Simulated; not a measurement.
# CHClNOSi radical: geometry optimisation

Aim: relax CHClNOSi radical at this level.

Program: an electronic-structure code. Level of theory: UKS wB97X-V/def2-SVP. These are calculated values, not measurements.

**1. The system as given**

SMILES `O=C=N[SiH]Cl`, 6 atoms, charge 0, spin multiplicity 2.

Atoms are counted from 1 here; the program's logs count them from 0.

Bond lengths: O1–C2 1.180 Å, C2–N3 1.216 Å, N3–Si4 1.727 Å, Si4–Cl5 2.085 Å, Si4–H6 1.506 Å. Angles: O1–C2–N3 177.8°, C2–N3–Si4 159.6°, N3–Si4–Cl5 109.7°, N3–Si4–H6 106.9°, Cl5–Si4–H6 108.1°.

Coordinates:

```
O    -1.19862    1.75505    1.88634
C    -0.71209    0.93377    1.19274
N    -0.24599    0.05790    0.48912
Si    0.87764   -0.78499   -0.51643
Cl    0.99208    0.14716   -2.37767
H     0.32908   -2.17290   -0.72029
```

**2. Relaxation**

input.yaml reads:

```yaml
crystal:
  periodic: [false, false, false]
  atoms:
    - { symbol: O, position_ang: [-1.198619, 1.755053, 1.886341] }
    - { symbol: C, position_ang: [-0.712087, 0.933769, 1.192735] }
    - { symbol: "N", position_ang: [-0.245995, 0.057904, 0.489122] }
    - { symbol: Si, position_ang: [0.877636, -0.784985, -0.516435] }
    - { symbol: Cl, position_ang: [0.992081, 0.14716, -2.377669] }
    - { symbol: H, position_ang: [0.329084, -2.1729, -0.720294] }
magnetization:
  spin_polarized: true
  initial_magnetization: 1
basis:
  gaussian: { orbitals: def2-SVP }
hamiltonian:
  xc: { name: wB97X-V }
output:
  forces: true
relax:
  f_tol: 0.003
  max_steps: 120
```

Command:

```bash
$ dft run input.yaml --threads 1 --pin off --max-ram 2560MiB --backend cpu --events-out ev --progress --plain --runs-dir out
```

Standard output:

```text
Warning: RAYON_NUM_THREADS=1 ignored (pool sized by the plan → 1); use --threads N
The last accepted step is kept in <dir> (removed where the run ends without a failure and the disk answers)
Engine: dft, aarch64-unknown-linux-gnu
Functional definition: wB97X-V
  parameter omega = 0.3/bohr
  parameter cx = 0.167
  parameter cx1 = 0.603
  parameter cx2 = 1.194
  parameter css0 = 0.556
  parameter css1 = -0.257
  parameter cos0 = 1.219
  parameter cos1 = -1.850
  parameter b = 6.0
  parameter c = 0.01
  exchange = spin_sum(e_x_unif_sr(omega)*poly(b97_u_x, 1 - cx, cx1, cx2)) + cx*exact_x_sr(omega) + exact_x_lr(omega)
  correlation = spin_sum(e_c_pw_same_spin*poly(b97_u_same, css0, css1))
      + integral(e_c_pw_opposite_spin*poly(b97_u_opposite, cos0, cos1)) + vv10(b, c)
864 factors; integrals over basis functions are off by at most 2.0e-4 eV
265 factors; integrals over basis functions are off by at most 7.9e-7 eV
mean field evaluation 1: about -24973.0643 eV, gradient 3.0e1 eV
mean field evaluation 2: about -24973.2073 eV, gradient 3.2e1 eV
mean field evaluation 4: about -24976.7324 eV, gradient 2.0e0 eV
mean field evaluation 8: about -24976.7738 eV, gradient 5.0e-2 eV
mean field evaluation 16: about -24976.7739 eV, gradient 1.8e-4 eV
mean field -24976.77391635 eV, -917.8795115603 hartree, gradient 7.2e-5 eV, S^2 0.752639; 0 other end points of the search recorded, 0 dependent functions left out
the calculation of the forces begins
reference -24976.77391556 eV, -917.8795115314 hartree; 27, 26 occupied and 56, 57 virtual orbitals, 864 factors
relax step   1: F+E_penalty+E_count = -24976.77391635 eV  Δ(F+E_penalty+E_count) = +0.000e0 eV  max|allowed force component| = 1.048e0 eV/Å  Δτ_max = 0.0000 Å  (32 SCF iters, accepted)
these checks for a lower state are left out or cut short: starts, cluster_reference, orbital_swaps, neighbouring_geometries, increment
864 factors; integrals over basis functions are off by at most 2.0e-4 eV
265 factors; integrals over basis functions are off by at most 7.7e-7 eV
mean field -24976.79778312 eV, -917.8803886482 hartree, gradient 1.3e-5 eV, S^2 0.752468; 0 other end points of the search recorded, 0 dependent functions left out
the calculation of the forces begins
reference -24976.79778235 eV, -917.8803886199 hartree; 27, 26 occupied and 56, 57 virtual orbitals, 864 factors
relax step   2: F+E_penalty+E_count = -24976.79778312 eV  Δ(F+E_penalty+E_count) = -2.387e-2 eV  max|allowed force component| = 1.068e-1 eV/Å  Δτ_max = 0.0241 Å  (37 SCF iters, accepted)
these checks for a lower state are left out or cut short: starts, cluster_reference, orbital_swaps, neighbouring_geometries, increment
864 factors; integrals over basis functions are off by at most 2.0e-4 eV
265 factors; integrals over basis functions are off by at most 7.7e-7 eV
mean field evaluation 32: about -24976.7982 eV, gradient 2.2e-5 eV
mean field -24976.79818438 eV, -917.8804033942 hartree, gradient 2.2e-5 eV, S^2 0.752463; 0 other end points of the search recorded, 0 dependent functions left out
the calculation of the forces begins
reference -24976.79818361 eV, -917.8804033659 hartree; 27, 26 occupied and 56, 57 virtual orbitals, 864 factors
relax step   3: F+E_penalty+E_count = -24976.79818438 eV  Δ(F+E_penalty+E_count) = -4.013e-4 eV  max|allowed force component| = 6.986e-2 eV/Å  Δτ_max = 0.0054 Å  (30 SCF iters, accepted)
these checks for a lower state are left out or cut short: starts, cluster_reference, orbital_swaps, neighbouring_geometries, increment
864 factors; integrals over basis functions are off by at most 2.0e-4 eV
265 factors; integrals over basis functions are off by at most 7.7e-7 eV
mean field -24976.79832404 eV, -917.8804085265 hartree, gradient 2.4e-5 eV, S^2 0.752458; 0 other end points of the search recorded, 0 dependent functions left out
the calculation of the forces begins
reference -24976.79832327 eV, -917.8804084983 hartree; 27, 26 occupied and 56, 57 virtual orbitals, 864 factors
relax step   4: F+E_penalty+E_count = -24976.79832404 eV  Δ(F+E_penalty+E_count) = -1.397e-4 eV  max|allowed force component| = 3.704e-2 eV/Å  Δτ_max = 0.0022 Å  (30 SCF iters, accepted)
these checks for a lower state are left out or cut short: starts, cluster_reference, orbital_swaps, neighbouring_geometries, increment
864 factors; integrals over basis functions are off by at most 2.0e-4 eV
265 factors; integrals over basis functions are off by at most 7.7e-7 eV
mean field -24976.79843459 eV, -917.8804125891 hartree, gradient 1.7e-5 eV, S^2 0.752460; 0 other end points of the search recorded, 0 dependent functions left out
the calculation of the forces begins
reference -24976.79843382 eV, -917.8804125609 hartree; 27, 26 occupied and 56, 57 virtual orbitals, 864 factors
relax step   5: F+E_penalty+E_count = -24976.79843459 eV  Δ(F+E_penalty+E_count) = -1.106e-4 eV  max|allowed force component| = 4.606e-2 eV/Å  Δτ_max = 0.0029 Å  (29 SCF iters, accepted)
these checks for a lower state are left out or cut short: starts, cluster_reference, orbital_swaps, neighbouring_geometries, increment
864 factors; integrals over basis functions are off by at most 2.0e-4 eV
265 factors; integrals over basis functions are off by at most 7.7e-7 eV
mean field -24976.79870619 eV, -917.8804225703 hartree, gradient 1.3e-5 eV, S^2 0.752462; 0 other end points of the search recorded, 0 dependent functions left out
the calculation of the forces begins
reference -24976.79870542 eV, -917.8804225420 hartree; 27, 26 occupied and 56, 57 virtual orbitals, 864 factors
relax step   6: F+E_penalty+E_count = -24976.79870619 eV  Δ(F+E_penalty+E_count) = -2.716e-4 eV  max|allowed force component| = 5.664e-2 eV/Å  Δτ_max = 0.0106 Å  (35 SCF iters, accepted)
these checks for a lower state are left out or cut short: starts, cluster_reference, orbital_swaps, neighbouring_geometries, increment
864 factors; integrals over basis functions are off by at most 2.0e-4 eV
265 factors; integrals over basis functions are off by at most 7.7e-7 eV
mean field -24976.79898341 eV, -917.8804327578 hartree, gradient 1.2e-5 eV, S^2 0.752465; 0 other end points of the search recorded, 0 dependent functions left out
the calculation of the forces begins
reference -24976.79898264 eV, -917.8804327296 hartree; 27, 26 occupied and 56, 57 virtual orbitals, 864 factors
relax step   7: F+E_penalty+E_count = -24976.79898341 eV  Δ(F+E_penalty+E_count) = -2.772e-4 eV  max|allowed force component| = 5.948e-2 eV/Å  Δτ_max = 0.0156 Å  (35 SCF iters, accepted)
these checks for a lower state are left out or cut short: starts, cluster_reference, orbital_swaps, neighbouring_geometries, increment
864 factors; integrals over basis functions are off by at most 2.0e-4 eV
265 factors; integrals over basis functions are off by at most 7.6e-7 eV
mean field evaluation 64: about -24976.7992 eV, gradient 1.2e-5 eV
mean field -24976.79921769 eV, -917.8804413676 hartree, gradient 1.2e-5 eV, S^2 0.752460; 0 other end points of the search recorded, 0 dependent functions left out
the calculation of the forces begins
reference -24976.79921692 eV, -917.8804413394 hartree; 27, 26 occupied and 56, 57 virtual orbitals, 864 factors
relax step   8: F+E_penalty+E_count = -24976.79921769 eV  Δ(F+E_penalty+E_count) = -2.343e-4 eV  max|allowed force component| = 1.185e-1 eV/Å  Δτ_max = 0.0229 Å  (37 SCF iters, accepted)
these checks for a lower state are left out or cut short: starts, cluster_reference, orbital_swaps, neighbouring_geometries, increment
864 factors; integrals over basis functions are off by at most 2.0e-4 eV
265 factors; integrals over basis functions are off by at most 7.5e-7 eV
mean field -24976.79934938 eV, -917.8804462069 hartree, gradient 1.3e-5 eV, S^2 0.752460; 0 other end points of the search recorded, 0 dependent functions left out
the calculation of the forces begins
reference -24976.79934861 eV, -917.8804461787 hartree; 27, 26 occupied and 56, 57 virtual orbitals, 864 factors
relax step   9: F+E_penalty+E_count = -24976.79934938 eV  Δ(F+E_penalty+E_count) = -1.317e-4 eV  max|allowed force component| = 1.340e-2 eV/Å  Δτ_max = 0.0089 Å  (37 SCF iters, accepted)
these checks for a lower state are left out or cut short: starts, cluster_reference, orbital_swaps, neighbouring_geometries, increment
864 factors; integrals over basis functions are off by at most 2.0e-4 eV
265 factors; integrals over basis functions are off by at most 7.5e-7 eV
mean field -24976.79933428 eV, -917.8804456523 hartree, gradient 2.4e-5 eV, S^2 0.752466; 0 other end points of the search recorded, 0 dependent functions left out
the calculation of the forces begins
reference -24976.79933352 eV, -917.8804456242 hartree; 27, 26 occupied and 56, 57 virtual orbitals, 864 factors
relax step  10: F+E_penalty+E_count = -24976.79933428 eV  Δ(F+E_penalty+E_count) = +1.509e-5 eV  max|allowed force component| = 2.106e-2 eV/Å  Δτ_max = 0.0023 Å  (29 SCF iters, rejected (line search))
these checks for a lower state are left out or cut short: starts, cluster_reference, orbital_swaps, neighbouring_geometries, increment
864 factors; integrals over basis functions are off by at most 2.0e-4 eV
265 factors; integrals over basis functions are off by at most 7.5e-7 eV
mean field -24976.79935732 eV, -917.8804464988 hartree, gradient 4.0e-5 eV, S^2 0.752461; 0 other end points of the search recorded, 0 dependent functions left out
the calculation of the forces begins
reference -24976.79935655 eV, -917.8804464706 hartree; 27, 26 occupied and 56, 57 virtual orbitals, 864 factors
relax step  11: F+E_penalty+E_count = -24976.79935732 eV  Δ(F+E_penalty+E_count) = -7.942e-6 eV  max|allowed force component| = 2.051e-3 eV/Å  Δτ_max = 0.0011 Å  (26 SCF iters, accepted)
864 factors; integrals over basis functions are off by at most 2.0e-4 eV
265 factors; integrals over basis functions are off by at most 7.5e-7 eV
mean field evaluation 96: about -24976.7994 eV, gradient 2.6e-3 eV
mean field -24976.79935732 eV, -917.8804464988 hartree, gradient 4.0e-5 eV, S^2 0.752461; 1 other end points of the search recorded, 0 dependent functions left out
the calculation of the forces begins
reference -24976.79935655 eV, -917.8804464706 hartree; 27, 26 occupied and 56, 57 virtual orbitals, 864 factors
Total energy: -24976.79935655 eV, -917.8804464706 hartree
Atom 0 at    -1.214645     1.710352     1.898375 Å, force     0.000332    -0.001330    -0.000781 eV/Å
Atom 1 at    -0.709383     0.931855     1.192170 Å, force     0.001271     0.000672     0.001232 eV/Å
Atom 2 at    -0.212927     0.108378     0.467588 Å, force    -0.002051     0.001062    -0.001002 eV/Å
Atom 3 at     0.869176    -0.783129    -0.526340 Å, force    -0.000236    -0.000425     0.000047 eV/Å
Atom 4 at     0.999447     0.122796    -2.377984 Å, force     0.000006    -0.000423     0.000491 eV/Å
Atom 5 at     0.310431    -2.154250    -0.700009 Å, force     0.000678     0.000444     0.000014 eV/Å
Dipole moment:     0.158235    -0.289664     0.036245 e Å
```

Wall time 2.9 min (1 thread of Arm Neoverse V2, shared host); peak memory 0.35 GiB.

Energy and force along the way:

```
step  energy from step 1 (eV)  largest force component (eV/Å)
   1                   0.0000                          1.0479
   2                  -0.0239                          0.1068
   3                  -0.0243                          0.0699
   4                  -0.0244                          0.0370
   5                  -0.0245                          0.0461
   6                  -0.0248                          0.0566
   7                  -0.0251                          0.0595
   8                  -0.0253                          0.1185
   9                  -0.0254                          0.0134
  10                  -0.0254                          0.0211
  11                  -0.0254                          0.0021
```

Bonds that changed most:

```
   bond  before (Å)  after (Å)  change (Å)
Si4–Cl5       2.085      2.065      -0.019
 Si4–H6       1.506      1.491      -0.015
  O1–C2       1.180      1.166      -0.014
  C2–N3       1.216      1.204      -0.012
 N3–Si4       1.727      1.719      -0.009
```

**3. What came out**

| quantity | value |
| --- | --- |
| energy gained | 0.0254 eV |
| root mean square move | 0.038 Å |
| dipole moment | 1.59 D |

**Reading.** Bond lengths: O1–C2 1.166 Å, C2–N3 1.204 Å, N3–Si4 1.719 Å, Si4–Cl5 2.065 Å, Si4–H6 1.491 Å. Angles: O1–C2–N3 178.5°, C2–N3–Si4 164.3°, N3–Si4–Cl5 109.3°, N3–Si4–H6 108.0°, Cl5–Si4–H6 108.8°. No frequencies were computed here.
